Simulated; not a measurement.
# LaAgSb2: from the listed structure to its properties, part 2 of 3

The task, for LaAgSb2: find the equilibrium cell.

DFT PBE, scalar-relativistic, plane waves, PAW. The steps go on from the part before.

## (3) A loose first relaxation

The input, input.yaml:

```yaml
crystal:
  lattice:
    - [2.9716, -2.9966, 0.0]
    - [2.9716, 2.9966, 0.0]
    - [0.0, 0.0, 10.7291]
  atoms:
    - { symbol: La, position: [0.75, 0.25, 0.235] }
    - { symbol: La, position: [0.25, 0.75, 0.765] }
    - { symbol: Ag, position: [0.25, 0.25, 0.5] }
    - { symbol: Ag, position: [0.75, 0.75, 0.5] }
    - { symbol: Sb, position: [0.25, 0.25, 0.0] }
    - { symbol: Sb, position: [0.75, 0.75, 0.0] }
    - { symbol: Sb, position: [0.75, 0.25, 0.6597] }
    - { symbol: Sb, position: [0.25, 0.75, 0.3403] }
basis:
  ecutwfc: 420
kpoints:
  mp_grid: { grid: [6, 6, 2] }
hamiltonian:
  xc: pbe
scf:
  occupations: { method: gaussian, width: 0.1 }
output:
  forces: true
  stress: true
  eigenvalues: true
relax:
  adjacent_minimum: "off"
  f_tol: 0.05
  max_steps: 80
  cell: { stress_tol: 0.5 }
```

Started as:

```bash
dft run input.yaml --threads 4 --pin off --max-ram 10240MiB --backend cpu --events-out ev --progress --plain --runs-dir out
```

Log:

```text
Warning: RAYON_NUM_THREADS=4 ignored (pool sized by the plan → 4); use --threads N
Engine: dft, aarch64-unknown-linux-gnu
Pseudopotentials: kind: paw
Pseudopotential: La, paw, valence charge 11, recommended cutoff 420 eV (normal), La.paw
Pseudopotential: Ag, paw, valence charge 19, recommended cutoff 420 eV (normal), Ag.paw
Pseudopotential: Sb, paw, valence charge 15, recommended cutoff 420 eV (normal), Sb.paw
Functional definition: PBE
  parameter kappa = 0.804
  parameter beta = 0.06672455060314922
  exchange = pbe_x(kappa = kappa, mu = beta*pi^2/3)
  correlation = pbe_c(beta = beta)
Crystal: 8 atoms, lattice volume = 191.079 Å³
Basis set: ecut = 420 eV, 3705 PW (Γ), exchange–correlation on 60×60×144 points (8 copies of the dense FFT grid, shifted against one another)
Bands: 72, of which v1, the nominal top of the filled ones, is band 60 counted from 1 (59 counted from 0)
Symmetry: 8 space group operations
Space group: Cmme (ITA 67), of the structure as read, at distance tolerance 5.8e-5 Å
k-points: 26 of 72
Non-local potential: La, projectors of the file, l = 0: 3, l = 1: 2, l = 2: 2, l = 3: 3
Non-local potential: Ag, projectors of the file, l = 0: 3, l = 1: 2, l = 2: 2, l = 3: 1
Non-local potential: Sb, projectors of the file, l = 0: 2, l = 1: 2, l = 2: 2, l = 3: 2
PAW form: soft (Blöchl's): semilocal exchange-correlation on the pseudo side does not see the compensation charge
PAW one-centre angular grid: La, 590 points (default); XC on 64 Gauss nodes
PAW one-centre angular grid: Ag, 590 points (default); XC on 64 Gauss nodes
PAW one-centre angular grid: Sb, 590 points (default); XC on 64 Gauss nodes
Initial density: superposition of atomic densities (neutral atoms: chi_scale 0, normalization atom), corrected by the library's trained network
Initial wavefunctions: pseudopotential atomic-orbital guess
Functional: x = pbe(κ = 0.804, μ = 0.2195149727645171), c = pbe(β = 0.06672455060314922)
SCF iter   1: F=—  HF=-53624.272168 eV  |F-HF|=—  |Δ(HF+E_count)|=         —  Δρ=3.04e-3  dr2=2.14e-2  ethr=1.77e-3  ⟨swp⟩=6.3  Hψ=6995  notcnv=0
preconditioner: auto → Kerker (q_TF=auto, 2.525 Å⁻¹)  [metal: Δε(μ)=0.062 eV  Ē_g=9.030 eV  σ=0.100 eV  W_gap=0.33  n_scr=56 (ndim 8)  ℏωp=20.8 eV  f_vac=0.000  D(μ)=1.88/eV (n_scr^D=4)]
SCF iter   2: F=—  HF=-53624.274813 eV  |F-HF|=—  |Δ(HF+E_count)|=   2.64e-3  Δρ=1.77e-3  dr2=6.77e-3  ethr=1.79e-5  ⟨swp⟩=2.8  Hψ=3749  notcnv=0
SCF iter   3: F=—  HF=-53624.276149 eV  |F-HF|=—  |Δ(HF+E_count)|=   1.34e-3  Δρ=4.19e-4  dr2=1.06e-3  ethr=5.64e-6  ⟨swp⟩=2.1  Hψ=2398  notcnv=0
SCF iter   4: F=—  HF=-53624.276156 eV  |F-HF|=—  |Δ(HF+E_count)|=   6.84e-6  Δρ=1.52e-4  dr2=2.37e-4  ethr=8.82e-7  ⟨swp⟩=2.3  Hψ=2495  notcnv=0
SCF iter   5: F=—  HF=-53624.276138 eV  |F-HF|=—  |Δ(HF+E_count)|=   1.74e-5  Δρ=8.71e-5  dr2=9.77e-5  ethr=1.98e-7  ⟨swp⟩=2.1  Hψ=2332  notcnv=0
SCF iter   6: F=—  HF=-53624.276086 eV  |F-HF|=—  |Δ(HF+E_count)|=   5.23e-5  Δρ=3.58e-5  dr2=2.23e-5  ethr=8.14e-8  ⟨swp⟩=2.0  Hψ=1944  notcnv=0  defer=30
SCF iter   7: F=—  HF=-53624.276084 eV  |F-HF|=—  |Δ(HF+E_count)|=   2.27e-6  Δρ=1.30e-5  dr2=2.04e-6  ethr=1.86e-8  ⟨swp⟩=2.0  Hψ=2512  notcnv=0  defer=34
SCF iter   8: F=-53624.276084 eV  HF=-53624.276084 eV  |F-HF|=3.50e-8  |Δ(HF+E_count)|=   1.70e-7  Δρ=5.05e-6  dr2=8.86e-8  ethr=8.33e-11  ⟨swp⟩=10.3  Hψ=11412  notcnv=0
SCF 1 converged in 8 iterations: F = -53624.276084 eV  dr2 = 8.86e-8
relax step   1: F+E_penalty+E_count = -53624.27608360 eV  Δ(F+E_penalty+E_count) = +0.000e0 eV  max|allowed force component| = 1.457e0 eV/Å  Δτ_max = 0.0000 Å  P = +11.791 GPa  Ω = 191.079 Å³  (8 SCF iters, dr2 threshold 1.00e-7 eV, accepted)
Crystal: 8 atoms, lattice volume = 215.556 Å³
Basis set: ecut = 420 eV, 4253 PW (Γ), exchange–correlation on 60×60×144 points (8 copies of the dense FFT grid, shifted against one another)
Initial density: handed on by an earlier stage of this run
Initial wavefunctions: those handed on with the density
iter 1 solved again at ethr=1.78e-3 eV; its pass at ethr=3.10e-3 eV (dr2=2.14e0 eV) is discarded
SCF iter   1: F=—  HF=-53625.631240 eV  |F-HF|=—  |Δ(HF+E_count)|=         —  Δρ=1.47e-2  dr2=2.15e0  ethr=1.78e-3  ⟨swp⟩=1.0  Hψ=11877  notcnv=0
preconditioner: auto → Resta (q_TF=auto, 2.475 Å⁻¹)  ε∞=5.8  [insulator: Δε(μ)=0.199 eV  Ē_g=8.934 eV  σ=0.100 eV  W_gap=0.84  n_scr=56 (ndim 8)  ℏωp=19.6 eV  f_vac=0.001  D(μ)=0.54/eV (n_scr^D=2)  ε∞_Penn≈5.8]
SCF iter   2: F=—  HF=-53625.284229 eV  |F-HF|=—  |Δ(HF+E_count)|=   3.47e-1  Δρ=5.87e-3  dr2=9.85e-2  ethr=1.78e-3  ⟨swp⟩=5.5  Hψ=3549  notcnv=0  defer=4
preconditioner: auto → Kerker (q_TF=auto, 2.475 Å⁻¹)  [metal: Δε(μ)=0.036 eV  Ē_g=8.479 eV  σ=0.100 eV  W_gap=0.20  n_scr=56 (ndim 8)  ℏωp=19.6 eV  f_vac=0.000  D(μ)=1.51/eV (n_scr^D=2)]
SCF iter   3: F=—  HF=-53625.265256 eV  |F-HF|=—  |Δ(HF+E_count)|=   1.90e-2  Δρ=2.64e-3  dr2=3.04e-2  ethr=8.21e-5  ⟨swp⟩=2.3  Hψ=3747  notcnv=0  defer=133
SCF iter   4: F=—  HF=-53625.258679 eV  |F-HF|=—  |Δ(HF+E_count)|=   6.58e-3  Δρ=8.12e-4  dr2=6.48e-3  ethr=2.53e-5  ⟨swp⟩=2.1  Hψ=2503  notcnv=0  defer=133
SCF iter   5: F=—  HF=-53625.257904 eV  |F-HF|=—  |Δ(HF+E_count)|=   7.75e-4  Δρ=2.58e-4  dr2=7.78e-4  ethr=5.40e-6  ⟨swp⟩=2.0  Hψ=3102  notcnv=0  defer=133
SCF iter   6: F=—  HF=-53625.257774 eV  |F-HF|=—  |Δ(HF+E_count)|=   1.30e-4  Δρ=8.99e-5  dr2=4.80e-5  ethr=6.49e-7  ⟨swp⟩=2.0  Hψ=2809  notcnv=0  defer=151
SCF iter   7: F=—  HF=-53625.257776 eV  |F-HF|=—  |Δ(HF+E_count)|=   1.74e-6  Δρ=3.82e-5  dr2=4.67e-6  ethr=4.00e-8  ⟨swp⟩=2.0  Hψ=3092  notcnv=0  defer=158
SCF iter   8: F=-53625.257776 eV  HF=-53625.257776 eV  |F-HF|=9.92e-8  |Δ(HF+E_count)|=   7.35e-8  Δρ=1.04e-5  dr2=4.19e-7  ethr=6.67e-10  ⟨swp⟩=13.3  Hψ=11084  notcnv=0
SCF 2 converged in 8 iterations: F = -53625.257776 eV  dr2 = 4.19e-7
relax step   2: F+E_penalty+E_count = -53625.25777567 eV  Δ(F+E_penalty+E_count) = -9.817e-1 eV  max|allowed force component| = 6.261e-2 eV/Å  Δτ_max = 0.1061 Å  P = +0.118 GPa  Ω = 215.556 Å³  energy of the carried Pulay correction = -5.848e-3 eV  (8 SCF iters, dr2 threshold 8.00e-7 eV, accepted)
Crystal: 8 atoms, lattice volume = 215.422 Å³
Basis set: ecut = 420 eV, 4269 PW (Γ), exchange–correlation on 60×60×144 points (8 copies of the dense FFT grid, shifted against one another)
iter 1 solved again at ethr=2.93e-6 eV; its pass at ethr=3.10e-3 eV (dr2=3.51e-3 eV) is discarded
SCF iter   1: F=—  HF=-53625.262337 eV  |F-HF|=—  |Δ(HF+E_count)|=         —  Δρ=5.28e-4  dr2=3.85e-3  ethr=2.93e-6  ⟨swp⟩=2.7  Hψ=10424  notcnv=0
preconditioner: auto → Resta (q_TF=auto, 2.475 Å⁻¹)  ε∞=6.4  [insulator: Δε(μ)=0.126 eV  Ē_g=8.446 eV  σ=0.100 eV  W_gap=0.62  n_scr=56 (ndim 8)  ℏωp=19.6 eV  f_vac=0.000  D(μ)=1.00/eV (n_scr^D=2)  ε∞_Penn≈6.4]
SCF iter   2: F=—  HF=-53625.261809 eV  |F-HF|=—  |Δ(HF+E_count)|=   5.28e-4  Δρ=2.68e-4  dr2=3.88e-4  ethr=2.93e-6  ⟨swp⟩=2.0  Hψ=2107  notcnv=0
SCF iter   3: F=—  HF=-53625.261742 eV  |F-HF|=—  |Δ(HF+E_count)|=   6.61e-5  Δρ=9.69e-5  dr2=1.84e-5  ethr=3.24e-7  ⟨swp⟩=2.0  Hψ=3009  notcnv=0
SCF iter   4: F=—  HF=-53625.261661 eV  |F-HF|=—  |Δ(HF+E_count)|=   8.12e-5  Δρ=3.85e-5  dr2=4.64e-6  ethr=1.54e-8  ⟨swp⟩=2.0  Hψ=3372  notcnv=0
SCF iter   5: F=—  HF=-53625.261661 eV  |F-HF|=—  |Δ(HF+E_count)|=   4.07e-7  Δρ=1.09e-5  dr2=2.75e-7  ethr=3.87e-9  ⟨swp⟩=2.0  Hψ=2940  notcnv=0
SCF iter   6: F=-53625.261661 eV  HF=-53625.261661 eV  |F-HF|=1.22e-8  |Δ(HF+E_count)|=   4.06e-8  Δρ=2.78e-6  dr2=2.58e-8  ethr=2.04e-10  ⟨swp⟩=8.8  Hψ=9005  notcnv=0
SCF 3 converged in 6 iterations: F = -53625.261661 eV  dr2 = 2.58e-8
relax step   3: F+E_penalty+E_count = -53625.26166079 eV  Δ(F+E_penalty+E_count) = -3.885e-3 eV  max|allowed force component| = 1.995e-2 eV/Å  Δτ_max = 0.0121 Å  P = +0.035 GPa  Ω = 215.422 Å³  energy of the carried Pulay correction = -5.818e-3 eV  (6 SCF iters, dr2 threshold 2.45e-7 eV, accepted)
Basis set: ecut = 420 eV, 4269 PW (Γ), exchange–correlation on 60×60×150 points (8 copies of the dense FFT grid, shifted against one another)
Initial wavefunctions: pseudopotential atomic-orbital guess (no wavefunctions were taken with the density)
iter 1 solved again at ethr=1.04e-6 eV; its pass at ethr=3.10e-3 eV (dr2=1.24e-3 eV) is discarded
SCF iter   1: F=—  HF=-53625.265765 eV  |F-HF|=—  |Δ(HF+E_count)|=         —  Δρ=2.00e-4  dr2=7.81e-6  ethr=1.04e-6  ⟨swp⟩=3.3  Hψ=12308  notcnv=0
preconditioner: auto → Resta (q_TF=auto, 2.475 Å⁻¹)  ε∞=6.4  [insulator: Δε(μ)=0.110 eV  Ē_g=8.447 eV  σ=0.100 eV  W_gap=0.56  n_scr=56 (ndim 8)  ℏωp=19.6 eV  f_vac=0.000  D(μ)=1.10/eV (n_scr^D=2)  ε∞_Penn≈6.4]
SCF iter   2: F=—  HF=-53625.265858 eV  |F-HF|=—  |Δ(HF+E_count)|=   9.25e-5  Δρ=9.91e-5  dr2=2.03e-6  ethr=6.51e-9  ⟨swp⟩=3.0  Hψ=3586  notcnv=0
SCF iter   3: F=—  HF=-53625.265923 eV  |F-HF|=—  |Δ(HF+E_count)|=   6.49e-5  Δρ=2.72e-5  dr2=3.23e-7  ethr=1.69e-9  ⟨swp⟩=2.0  Hψ=2440  notcnv=0
SCF iter   4: F=-53625.265927 eV  HF=-53625.265927 eV  |F-HF|=4.02e-9  |Δ(HF+E_count)|=   3.93e-6  Δρ=2.28e-6  dr2=5.86e-9  ethr=6.67e-12  ⟨swp⟩=6.7  Hψ=10839  notcnv=0
SCF 4 converged in 4 iterations: F = -53625.265927 eV  dr2 = 5.86e-9
relax step   4: F+E_penalty+E_count = -53625.26592673 eV  Δ(F+E_penalty+E_count) = -4.266e-3 eV  max|allowed force component| = 2.003e-2 eV/Å  Δτ_max = 0.0000 Å  P = +0.026 GPa  Ω = 215.422 Å³  stress off target by 1.22e-1 GPa  SCF on the basis re-selected at this cell (its energy is not comparable with the rows above)  (4 SCF iters)
basis re-selected at this cell: Δ(F+E_penalty+E_count) = -4.266e-3 eV, ΔP = -0.009 GPa vs the last step (what re-selecting the basis moved, of the pressure what is left beyond the Pulay correction that the steps carried, after the strain that the cell walked since its last selection, with what the two solves' SCF thresholds leave and, on support functions, any second-order correction that the steps lacked; it is no measure of the basis error at this ecutwfc). The dense FFT grid was sized anew with the basis: this SCF ran on 30×30×75 points, the steps before it on 30×30×72, so part of this shift can come from that change (see relax.cell in the input reference). This SCF's stress stands 1.22e-1 GPa from its target on what of the cell is left free (relax.cell.stress_tol is 5.00e-1 GPa) and its largest allowed force component is 2.00e-2 eV/Å (relax.f_tol is 5.00e-2 eV/Å): within both
SCF converged after 4 iterations
Free energy (F): -53625.265927 eV
Harris-Foulkes:  -53625.265927 eV  (|F-HF|=4.02e-9)
Internal energy: -53625.260426 eV  (E = F + TS)
E sigma→0 (E₀):  -53625.263176 eV
Entropy (-TS):   -0.005501 eV (-0.688 meV/atom)
Fermi energy:    12.011809 eV
--- Per-component energies (eV) ---
  E_band       = -1262.250935
  E_kinetic    = 2267.136215
  E_local      = -14840.611556  (includes V_loc(G=0)·N_el)
  E_nonlocal   = 1803.629752
  E_hartree    = 6797.918935
  E_xc         = -1203.266185
  E_vxc        = -1151.741619  (∫ρ·V_xc dr)
  E_paw        = -36943.352933  (= ΣΔE_a)
  E_vpaw       = -2936.507748  (= ΣTr[D̂ρ^β])
  E_aug_tail   = 0.000613  (compensation charges beyond the density's cutoff)
  E_ewald      = -11506.715266
  E_smearing   = -0.005501  (= −TS)
  E_closure    = -0.000000  (closes the sum)
  Σ components = -53625.265927   (vs F -53625.265927, Δ=0.00e0)
--- Forces (eV/Å), atoms counted from 1 ---
  atom   1  La    -0.00000000     0.00000000     0.02002953
  atom   2  La     0.00000000     0.00000000    -0.02002953
  atom   3  Ag    -0.00000000     0.00000000    -0.00000000
  atom   4  Ag     0.00000000     0.00000000     0.00000000
  atom   5  Sb    -0.00000000     0.00000000    -0.00000000
  atom   6  Sb     0.00000000     0.00000000     0.00000000
  atom   7  Sb    -0.00000000     0.00000000     0.01129949
  atom   8  Sb     0.00000000     0.00000000    -0.01129949
  max |Σ_I F_I| component: 0.00e0 eV/Å
--- Stress (GPa, compression-positive) ---
        0.121947       0.000000      -0.000000
        0.000000       0.045222       0.000000
       -0.000000       0.000000      -0.087716
  P = ⅓ Tr σ = 0.0265 GPa (0.265 kbar)
--- Band table (eV; the first three rows and the last of 26) ---
  k-point 0: bands = ["-79.9437", "-79.9403", "-43.4461", "-43.4407", "-43.4240", "-43.4238", "-43.3941", "-43.3941", "-20.6154", "-20.6148", "-16.9305", "-16.8624", "-16.7695", "-16.7016", "-16.7002", "-16.7001", "-16.6750", "-16.6573", "-16.6571", "-16.5904", "-16.2951", "-16.2951", "-16.2907", "-16.2907", "-16.2906", "-16.2906", "-16.2632", "-16.2629", "-16.2510", "-16.2501", "-4.5010", "-4.4256", "-4.2792", "-4.2790", "-4.2757", "-4.2754", "0.9495", "2.3978", "2.7633", "5.8791", "6.6592", "6.6796", "6.8428", "6.9351", "6.9365", "7.8146", "7.8216", "7.8238", "8.2984", "8.6557", "8.7787", "8.9999", "9.0577", "9.0644", "10.8355", "10.8362", "10.9506", "11.2368", "12.3102", "12.3103", "12.3402", "13.3576", "13.6547", "13.8917", "13.8945", "13.9147", "13.9152", "13.9196", "14.0513", "14.0630", "14.0852", "14.1672"]
  k-point 1: bands = ["-79.9437", "-79.9403", "-43.4461", "-43.4407", "-43.4240", "-43.4238", "-43.3941", "-43.3941", "-20.6152", "-20.6149", "-16.9305", "-16.8624", "-16.7695", "-16.7016", "-16.7002", "-16.7001", "-16.6750", "-16.6573", "-16.6571", "-16.5904", "-16.2951", "-16.2951", "-16.2908", "-16.2907", "-16.2906", "-16.2906", "-16.2632", "-16.2629", "-16.2510", "-16.2501", "-4.4880", "-4.4393", "-4.2799", "-4.2797", "-4.2749", "-4.2747", "0.9816", "2.2448", "2.8888", "5.8805", "6.5956", "6.8060", "6.8428", "6.9334", "6.9348", "7.8043", "7.8221", "7.8243", "8.2156", "8.2984", "8.7787", "9.0729", "9.0799", "9.6844", "10.7756", "10.7819", "10.7831", "11.0635", "12.1830", "12.3659", "12.3661", "13.3458", "13.6261", "13.8712", "13.8721", "13.9111", "13.9134", "14.0042", "14.0476", "14.0677", "14.0956", "14.1451"]
  k-point 2: bands = ["-79.9435", "-79.9406", "-43.4457", "-43.4410", "-43.4220", "-43.4219", "-43.3962", "-43.3961", "-20.6128", "-20.6123", "-16.9157", "-16.8556", "-16.7752", "-16.7175", "-16.6974", "-16.6972", "-16.6691", "-16.6603", "-16.6600", "-16.5958", "-16.2951", "-16.2951", "-16.2907", "-16.2907", "-16.2905", "-16.2905", "-16.2637", "-16.2634", "-16.2503", "-16.2495", "-4.4831", "-4.4197", "-4.3457", "-4.3455", "-4.2695", "-4.2664", "1.1571", "2.5253", "2.8842", "5.1628", "6.8099", "6.8173", "6.8906", "6.9546", "7.0178", "7.6819", "7.7504", "7.8292", "8.2179", "8.5340", "8.7138", "8.9244", "9.2967", "9.6232", "10.2047", "10.6755", "10.8787", "11.5779", "11.6779", "11.8911", "12.9056", "13.2983", "13.5550", "13.6483", "13.7207", "13.8635", "13.8996", "14.0061", "14.0453", "14.0618", "14.1269", "14.1580"]
  k-point 25: bands = ["-79.9420", "-79.9420", "-43.4434", "-43.4433", "-43.4269", "-43.4267", "-43.3917", "-43.3916", "-20.5978", "-20.5978", "-16.8398", "-16.8391", "-16.8113", "-16.8110", "-16.7047", "-16.7046", "-16.6533", "-16.6531", "-16.6108", "-16.6105", "-16.2937", "-16.2937", "-16.2923", "-16.2921", "-16.2910", "-16.2909", "-16.2604", "-16.2604", "-16.2451", "-16.2451", "-4.4670", "-4.4669", "-4.4601", "-4.4600", "-4.3685", "-4.3685", "2.9894", "2.9896", "3.3206", "3.3284", "6.8205", "6.8233", "7.1862", "7.1874", "7.3742", "7.3757", "7.4549", "7.4562", "7.7147", "7.7177", "7.9980", "7.9993", "9.8147", "9.8171", "9.8784", "9.8829", "10.1691", "10.1718", "10.3926", "10.3981", "13.5622", "13.5627", "13.8007", "13.8019", "13.8957", "13.8962", "14.0919", "14.0923", "14.0947", "14.0953", "14.1251", "14.1253"]
--- Relaxed structure (3 steps of the walk, 3 accepted, 1 SCFs on fresh bases) ---
  F+E_penalty+E_count = -53625.26592673 eV   max|allowed force component| = 2.003e-2 eV/Å   (the final SCF, on the basis selected at the relaxed cell)
  cell:  # Å, volume = 215.4217 Å³
    - [3.127137342226367, -3.1291162034940383, 0.0]
    - [3.127137342226367, 3.1291162034940383, 0.0]
    - [0.0, 0.0, 11.007552334480366]
  atoms:
    - { symbol: La, position: [0.75, 0.25, 0.23989850780868596] }
    - { symbol: La, position: [0.25, 0.75, 0.7601014921913142] }
    - { symbol: Ag, position: [0.25, 0.25, 0.5000000000000001] }
    - { symbol: Ag, position: [0.75, 0.75, 0.5000000000000001] }
    - { symbol: Sb, position: [0.25, 0.25, -1.4147347321580623e-19] }
    - { symbol: Sb, position: [0.75, 0.75, -1.4147347321580623e-19] }
    - { symbol: Sb, position: [0.75, 0.25, 0.6707119281895704] }
    - { symbol: Sb, position: [0.25, 0.75, 0.3292880718104299] }
```

Run time: 31 s. Hardware: 4 threads of Arm Neoverse V1, shared host; peak memory 0.87 GiB.

The steps of the relaxation:

```
step  E - E(step 1) (eV/cell)  largest force component (eV/Å)  pressure (GPa)  volume (Å³)
   1                   0.0000                          1.4570           11.79       191.08
   2                  -0.9817                          0.0626            0.12       215.56
   3                  -0.9856                          0.0200            0.04       215.42
   4                  -0.9898                          0.0200            0.03       215.42
```

Step 1 is the start. Step 4 repeats the geometry before it on a plane-wave basis chosen anew for that cell, so its energy need not be comparable with the rows above.

Lengths and angles in the start's conventional setting:

|  | before | after | change |
| --- | --- | --- | --- |
| a (Å) | 5.943 | 6.254 | +5.2 % |
| b (Å) | 5.993 | 6.258 | +4.4 % |
| c (Å) | 10.729 | 11.008 | +2.6 % |
| volume (Å³/atom) | 23.88 | 26.93 | +12.7 % |
| shortest distance (Å) | 2.718 | 2.902 | +6.8 % |
| space group (0.01 Å) | Cmme | P4/nmm | changed |

The run keeps the 8 symmetry operations of the start, so it could not have lowered the symmetry.

(Continued in part 3 of 3.)
